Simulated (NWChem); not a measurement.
Molecule: ethylene glycol (C2H6O2); SMILES OCCO

```xyz
10

O     -0.5831    -1.3076    -0.1812
C      0.5992    -0.6760     0.2547
C      0.5553     0.7329    -0.2941
O     -0.5948     1.3990     0.1348
H     -0.7096    -2.1191     0.3178
H      0.6451    -0.6296     1.3599
H      1.5076    -1.1991    -0.1046
H      1.4342     1.2977     0.0561
H      0.6160     0.6830    -1.4015
H     -1.3174     0.7746    -0.0138
```
Atoms are numbered in this order, from 1.

Results from NWChem. Structure relaxed at the PBE0/def2-SVP level. Solvent water, SMD (1 M gas to 1 M solution), gas-phase geometry.

Q: Taking B3LYP/def2-TZVPD as the yardstick, which of these has the fewest basis functions while keeping “solvation free energy (kcal/mol)” within 0.5 kcal/mol of it: B3LYP/STO-3G; B3LYP/def2-SVP; B3LYP/def2-SVPD; B3LYP/def2-TZVP?

A: B3LYP/def2-SVP.
```json
[
 {"level": "B3LYP/STO-3G", "basis functions": "26", "solvation free energy (kcal/mol)": "-3.9", "relative time (rough)": "1"},
 {"level": "B3LYP/def2-SVP", "basis functions": "86", "solvation free energy (kcal/mol)": "-7.4", "relative time (rough)": "3"},
 {"level": "B3LYP/def2-SVPD", "basis functions": "134", "solvation free energy (kcal/mol)": "-8.1", "relative time (rough)": "10"},
 {"level": "B3LYP/def2-TZVP", "basis functions": "160", "solvation free energy (kcal/mol)": "-8.0", "relative time (rough)": "20"},
 {"level": "B3LYP/def2-TZVPD", "basis functions": "208", "solvation free energy (kcal/mol)": "-7.7", "relative time (rough)": "20"}
]
```

The yardstick is one finite set, not the basis-set limit.
